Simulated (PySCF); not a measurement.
# MnF₄ (-2): ligand-field states, part 3 of 3

PySCF 2.14.0. Atoms count from 0. Earlier steps stand in the parts before.

## (8) Ligand-field states: state-averaged CASSCF (angle to the S4 axis at 80°) in water

Job settings and geometry (Å):

```
{"job": {"kind": "lf", "basis": {"metal": "x2c-TZVPall", "ligand": "x2c-SVPall"}, "nevpt": true, "solvent": "water", "reuse": true}, "charge": -2, "metal": "Mn", "open_shell": "d5"}
Mn     0.000000     0.000000     0.000000
F      1.399692     1.399692     0.349033
F     -1.399692    -1.399692     0.349033
F     -1.399692     1.399692    -0.349033
F      1.399692    -1.399692    -0.349033
```

Level: state-averaged CASSCF of the metal d shell, SC-NEVPT2 on the averaged canonical orbitals, state-interaction spin-orbit coupling.

Output:

```text
basis functions 104, electrons 63, active (5e, 5o)
start from the orbitals of the previous structure
stage 1: DIIS on the effective Fock matrix, level shift 0.30
cycle   1  E = -1554.8111741050  dE = -1.555e+03  max|g| = 1.510e+00
cycle   2  E = -1555.2914558550  dE = -4.803e-01  max|g| = 2.666e-01
cycle   3  E = -1555.3321763548  dE = -4.072e-02  max|g| = 7.024e-02
cycle   4  E = -1555.3378408100  dE = -5.664e-03  max|g| = 3.321e-02
cycle   5  E = -1555.3404333279  dE = -2.593e-03  max|g| = 1.915e-02
cycle   6  E = -1555.3408567120  dE = -4.234e-04  max|g| = 9.566e-03
cycle   7  E = -1555.3410049791  dE = -1.483e-04  max|g| = 5.891e-03
cycle   8  E = -1555.3410516752  dE = -4.670e-05  max|g| = 3.571e-03
cycle   9  E = -1555.3410652445  dE = -1.357e-05  max|g| = 2.020e-03
cycle  10  E = -1555.3410688272  dE = -3.583e-06  max|g| = 1.132e-03
cycle  11  E = -1555.3410701900  dE = -1.363e-06  max|g| = 6.379e-04
cycle  12  E = -1555.3410704856  dE = -2.956e-07  max|g| = 3.326e-04
cycle  13  E = -1555.3410705624  dE = -7.686e-08  max|g| = 1.670e-04
cycle  14  E = -1555.3410705854  dE = -2.301e-08  max|g| = 8.075e-05
cycle  15  E = -1555.3410705943  dE = -8.875e-09  max|g| = 5.493e-05
cycle  16  E = -1555.3410705974  dE = -3.121e-09  max|g| = 2.265e-05
cycle  17  E = -1555.3410705987  dE = -1.254e-09  max|g| = 1.841e-05
cycle  18  E = -1555.3410705992  dE = -5.532e-10  max|g| = 1.208e-05
cycle  19  E = -1555.3410705994  dE = -1.794e-10  max|g| = 5.380e-06
converged average energy = -1555.3410705994

 mult deg   label        CASSCF/cm-1   NEVPT2/cm-1
   6   1   6A1                 0.0           0.0
   4   1   4B2             24081.8       17660.1
   4   1   4A2             24018.6       19271.7
   4   2   4E              24515.8       19420.1
   4   1   4B1             29327.4       25963.0
   4   2   4E              29765.3       26515.5
   4   1   4A1             30003.9       27194.5
   4   2   4E              32044.9       27791.2
   4   1   4A1             30459.7       27989.5
   4   1   4B2             34544.6       30080.3
   4   1   4B1             36448.9       31361.7
   2   1   2A2             37270.8       31917.3
   2   2   2E              37490.6       32013.1
   2   1   2B1             37736.9       32375.8
   2   1   2A1             38613.0       32457.5
   2   2   2E              38661.3       32673.9
   4   1   4A1             37499.6       33138.3
   2   1   2B2             38964.2       33668.9
   2   1   2B1             39419.6       34090.8
   2   1   2A2             42863.2       34871.9
   2   2   2E              41316.1       35504.1
   4   2   4E              40030.2       35800.7
   2   1   2B2             41491.8       36692.4
   2   2   2E              42656.7       36986.1
   4   1   4A2             40912.4       38033.2
   2   1   2A1             42197.5       38456.9
   2   1   2B1             44406.4       39431.8
   2   2   2E              45942.5       39596.1
   2   1   2B2             45954.6       39776.3
   2   1   2A1             45712.1       39940.7
   2   2   2E              47212.0       41551.0
   2   1   2A1             49646.2       42094.7
   2   1   2A2             49383.9       43070.7
   2   1   2B2             49010.8       43625.3
   2   2   2E              49891.3       43670.4
   2   1   2B1             50285.6       43852.6
   2   1   2A1             50795.8       44233.5
   4   2   4E              51722.6       45805.2
   2   1   2B2             50979.4       45992.4
   4   1   4A2             52233.7       46719.7
   2   2   2E              53142.2       47082.0
   4   1   4B1             52712.9       47440.2
   2   1   2B1             53897.3       47953.2
   2   1   2B2             57416.9       49806.9
   2   2   2E              55534.5       50498.6
   2   2   2E              56778.8       51314.9
   2   1   2A2             56207.3       51417.0
   2   1   2A1             59438.9       52332.6
   2   1   2B1             58339.4       52498.8
   4   2   4E              57859.4       53681.5
   2   2   2E              60106.2       54413.6
   2   1   2A1             61554.9       54802.0
   2   1   2A2             59959.8       55082.9
   2   1   2B2             60789.5       55815.4
   2   2   2E              61433.0       55952.4
   4   1   4B2             60586.0       57178.9
   2   1   2A2             63494.5       57489.4
   2   1   2B1             63955.2       58873.3
   2   2   2E              64710.1       59446.1
   2   1   2B1             72772.7       63653.9

spin-orbit levels / cm-1
      0.00  x2  6A1 1.00
      0.38  x2  6A1 1.00
      1.13  x2  6A1 1.00
  17635.35  x2  4B2 0.98
  17644.10  x2  4B2 0.99
  19173.37  x2  4A2 0.65 4E 0.34
  19232.55  x2  4A2 0.87 4E 0.13
  19371.13  x2  4E 0.95 4A2 0.05
  19491.26  x2  4E 0.95 4A2 0.05
  19491.97  x2  4E 0.70 4A2 0.30
  19501.21  x2  4E 0.90 4A2 0.09
  25954.15  x2  4B1 1.00
  25963.84  x2  4B1 1.00
  26458.33  x2  4E 1.00
  26484.87  x2  4E 1.00
  26521.76  x2  4E 1.00
  26572.12  x2  4E 1.00
  27181.37  x2  4A1 0.99
  27196.57  x2  4A1 1.00
  27578.23  x2  4E 0.99
  27700.35  x2  4E 0.98
  27838.53  x2  4E 0.98
  27985.67  x2  4A1 0.99
  27996.86  x2  4A1 0.99
  28001.02  x2  4E 0.99
  30078.59  x2  4B2 0.99
  30089.77  x2  4B2 0.99
  31371.05  x2  4B1 0.98
  31376.42  x2  4B1 0.99
  31855.34  x2  2A2 0.70 2E 0.27
```

Wall time 4.3 s (1 thread of Arm Neoverse V2, shared host); peak memory 0.27 GiB.

Key values:

| quantity | value |
| --- | --- |
| spin-orbit constant ζ | 307 cm⁻¹ |

Powder susceptibility:

| T (K) | χT (cm³ K/mol) | μ(eff) |
| --- | --- | --- |
| 2 | 4.360 | 5.91 |
| 20 | 4.385 | 5.92 |
| 100 | 4.386 | 5.92 |
| 300 | 4.386 | 5.92 |

## (9) Ligand-field states: state-averaged CASSCF (angle to the S4 axis at 90°) in water

Job settings and geometry (Å):

```
{"job": {"kind": "lf", "basis": {"metal": "x2c-TZVPall", "ligand": "x2c-SVPall"}, "nevpt": true, "solvent": "water", "reuse": true}, "charge": -2, "metal": "Mn", "open_shell": "d5"}
Mn     0.000000     0.000000     0.000000
F      1.421285     1.421285     0.000000
F     -1.421285    -1.421285     0.000000
F     -1.421285     1.421285     0.000000
F      1.421285    -1.421285     0.000000
```

Level: state-averaged CASSCF of the metal d shell, SC-NEVPT2 on the averaged canonical orbitals, state-interaction spin-orbit coupling.

Output:

```text
basis functions 104, electrons 63, active (5e, 5o)
start from the orbitals of the previous structure
stage 1: DIIS on the effective Fock matrix, level shift 0.30
cycle   1  E = -1554.4769437264  dE = -1.554e+03  max|g| = 2.159e+00
cycle   2  E = -1555.2569937079  dE = -7.800e-01  max|g| = 3.772e-01
cycle   3  E = -1555.3218984044  dE = -6.490e-02  max|g| = 1.003e-01
cycle   4  E = -1555.3310901708  dE = -9.192e-03  max|g| = 4.469e-02
cycle   5  E = -1555.3351623800  dE = -4.072e-03  max|g| = 2.525e-02
cycle   6  E = -1555.3357762398  dE = -6.139e-04  max|g| = 1.403e-02
cycle   7  E = -1555.3359999374  dE = -2.237e-04  max|g| = 9.204e-03
cycle   8  E = -1555.3361032843  dE = -1.033e-04  max|g| = 5.600e-03
cycle   9  E = -1555.3361278853  dE = -2.460e-05  max|g| = 3.240e-03
cycle  10  E = -1555.3361356942  dE = -7.809e-06  max|g| = 1.894e-03
cycle  11  E = -1555.3361380263  dE = -2.332e-06  max|g| = 1.062e-03
cycle  12  E = -1555.3361386539  dE = -6.277e-07  max|g| = 5.682e-04
cycle  13  E = -1555.3361388213  dE = -1.674e-07  max|g| = 2.946e-04
cycle  14  E = -1555.3361388883  dE = -6.698e-08  max|g| = 1.481e-04
cycle  15  E = -1555.3361389027  dE = -1.442e-08  max|g| = 8.499e-05
cycle  16  E = -1555.3361389105  dE = -7.765e-09  max|g| = 5.273e-05
cycle  17  E = -1555.3361389136  dE = -3.103e-09  max|g| = 3.616e-05
cycle  18  E = -1555.3361389148  dE = -1.178e-09  max|g| = 1.835e-05
cycle  19  E = -1555.3361389151  dE = -3.647e-10  max|g| = 1.431e-05
cycle  20  E = -1555.3361389153  dE = -1.298e-10  max|g| = 9.913e-06
converged average energy = -1555.3361389153

 mult deg   label        CASSCF/cm-1   NEVPT2/cm-1
   6   1   6A1g                0.0           0.0
   4   1   4B1g            22838.9       15685.2
   4   2   4Eg             23161.2       17613.2
   4   1   4A2g            23249.8       18243.1
   4   1   4B2g            28995.6       25407.1
   4   2   4Eg             29730.8       26553.3
   4   1   4A1g            29910.5       27074.2
   4   2   4Eg             31543.0       27127.4
   4   1   4A1g            30456.1       28004.7
   4   1   4B1g            34444.7       30090.6
   2   1   2A2g            36387.4       30630.8
   2   1   2A1g            37611.8       30867.1
   2   2   2Eg             36546.1       30971.3
   2   2   2Eg             37752.6       31021.4
   4   1   4B2g            36158.7       31045.8
   2   1   2B2g            36683.1       31158.8
   2   1   2B2g            38233.2       32202.2
   2   1   2B1g            38168.5       32396.8
   4   1   4A1g            37404.0       33051.8
   2   1   2A2g            41671.9       33276.7
   2   2   2Eg             40281.2       33354.7
   2   1   2B1g            41056.9       35645.3
   4   2   4Eg             40143.3       35876.8
   2   2   2Eg             41991.7       36185.9
   2   1   2A1g            41675.1       37307.3
   4   1   4A2g            41517.4       38692.3
   2   1   2B2g            43948.0       39030.7
   2   2   2Eg             45149.2       39052.4
   2   1   2B1g            45240.6       39297.4
   2   1   2A1g            45268.3       39444.1
   2   1   2A1g            48584.9       41090.3
   2   2   2Eg             46605.0       41149.1
   2   1   2A2g            48810.7       42308.2
   2   2   2Eg             49417.5       42987.6
   2   1   2B2g            49755.9       43135.2
   2   1   2B1g            48622.4       43321.4
   2   1   2A1g            50389.1       43692.7
   2   1   2B1g            50881.2       45816.1
   4   2   4Eg             52080.4       46241.4
   2   2   2Eg             52919.5       46701.2
   4   1   4A2g            52536.1       47209.1
   2   1   2B2g            53809.9       47765.0
   4   1   4B2g            53101.6       47990.1
   2   1   2B1g            57468.4       49857.6
   2   2   2Eg             55534.9       50558.6
   2   1   2A1g            59230.9       51507.9
   2   2   2Eg             57259.6       51559.3
   2   1   2A2g            56676.2       51900.0
   2   1   2B2g            59181.6       53179.8
   2   2   2Eg             60177.0       54350.0
   2   1   2A1g            61589.3       55311.9
   4   2   4Eg             59492.6       55690.9
   2   1   2A2g            60512.0       55694.6
   2   1   2B1g            61628.2       56642.4
   2   2   2Eg             62068.9       56771.9
   2   1   2A2g            64073.1       58201.4
   4   1   4B1g            62161.5       59114.7
   2   1   2B2g            64892.5       59931.4
   2   2   2Eg             65836.3       60721.0
   2   1   2B2g            73045.3       64229.3

spin-orbit levels / cm-1
      0.00  x2  6A1g 1.00
      0.44  x2  6A1g 1.00
      1.32  x2  6A1g 1.00
  15661.03  x2  4B1g 0.99
  15670.28  x2  4B1g 0.99
  17507.97  x2  4Eg 0.97
  17588.26  x2  4Eg 0.97
  17646.54  x2  4Eg 0.97
  17704.15  x2  4Eg 0.99
  18255.38  x2  4A2g 0.97
  18283.66  x2  4A2g 0.95 4Eg 0.05
  25395.15  x2  4B2g 0.99
  25407.27  x2  4B2g 1.00
  26494.74  x2  4Eg 0.99
  26521.06  x2  4Eg 0.99
  26557.39  x2  4Eg 0.99
  26608.82  x2  4Eg 1.00
  26924.72  x2  4Eg 1.00
  27039.54  x2  4Eg 0.99
  27056.21  x2  4A1g 0.98
  27075.48  x2  4A1g 1.00
  27174.15  x2  4Eg 0.98
  27332.74  x2  4Eg 0.99
  27998.75  x2  4A1g 1.00
  28010.63  x2  4A1g 1.00
  30068.01  x2  4B1g 0.97
  30093.70  x2  4B1g 0.99
  30527.37  x2  2A2g 0.64 2Eg 0.19 2A1g 0.16
  30687.23  x2  2A1g 0.38 2Eg 0.32 2A2g 0.19
  30896.49  x2  2Eg 0.82 2B2g 0.11
```

It took 4.4 s on 1 thread of Arm Neoverse V2, shared host; peak memory 0.27 GiB.

From this job:

| quantity | value |
| --- | --- |
| spin-orbit constant ζ | 307 cm⁻¹ |

Powder susceptibility:

| T (K) | χT (cm³ K/mol) | μ(eff) |
| --- | --- | --- |
| 2 | 4.351 | 5.90 |
| 20 | 4.385 | 5.92 |
| 100 | 4.386 | 5.92 |
| 300 | 4.386 | 5.92 |

## (10) Ligand field across the series

From the NEVPT2 states (cm⁻¹; the spread is that of the fitted one-electron ligand-field levels):

| step | setting | ground state | next state | orbital spread | Racah B | ζ | μ(eff), 300 K |
| --- | --- | --- | --- | --- | --- | --- | --- |
| 2 | as given | 6A1 | 4T1 at 25446 | 3132 | 887 | 305 | 5.92 |
| 3 | angle to the S4 axis at 45 | 6A1 | 4E at 24100 | 5748 | 894 | 305 | 5.92 |
| 4 | angle to the S4 axis at 50 | 6A1 | 4E at 24878 | 4433 | 890 | 305 | 5.92 |
| 5 | angle to the S4 axis at 60 | 6A1 | 4A2 at 24295 | 5591 | 891 | 305 | 5.92 |
| 6 | angle to the S4 axis at 65 | 6A1 | 4A2 at 23029 | 8133 | 900 | 306 | 5.92 |
| 7 | angle to the S4 axis at 72 | 6A1 | 4A2 at 21153 | 11738 | 918 | 306 | 5.92 |
| 8 | angle to the S4 axis at 80 | 6A1 | 4B2 at 17660 | 15126 | 942 | 307 | 5.92 |
| 9 | angle to the S4 axis at 90 | 6A1g | 4B1g at 15685 | 16960 | 956 | 307 | 5.92 |

## (11) Results

The summary covers parts 1 to 3.

```
                                                         quantity       value
   spin-orbit constant ζ (step 2, state-averaged CASSCF in water)    305 cm⁻¹
ground multiplicity, μ(eff) at 300 K (step 2, 4 donors at 2.01 Å)  6, 5.92 μB
ground multiplicity, μ(eff) at 300 K (step 3, 4 donors at 2.01 Å)  6, 5.92 μB
ground multiplicity, μ(eff) at 300 K (step 4, 4 donors at 2.01 Å)  6, 5.92 μB
ground multiplicity, μ(eff) at 300 K (step 5, 4 donors at 2.01 Å)  6, 5.92 μB
ground multiplicity, μ(eff) at 300 K (step 6, 4 donors at 2.01 Å)  6, 5.92 μB
ground multiplicity, μ(eff) at 300 K (step 7, 4 donors at 2.01 Å)  6, 5.92 μB
ground multiplicity, μ(eff) at 300 K (step 8, 4 donors at 2.01 Å)  6, 5.92 μB
ground multiplicity, μ(eff) at 300 K (step 9, 4 donors at 2.01 Å)  6, 5.92 μB
```

What this shows: In step 2, χT goes from 4.39 at 2 K to 4.39 cm³ K/mol at 300 K: nearly flat, so one level governs the whole range. The spread of the ligand-field levels runs from 3132 cm⁻¹ (as given) to 16960 cm⁻¹ (angle to the S4 axis at 90); μ(eff) at 300 K: 5.92 μB.
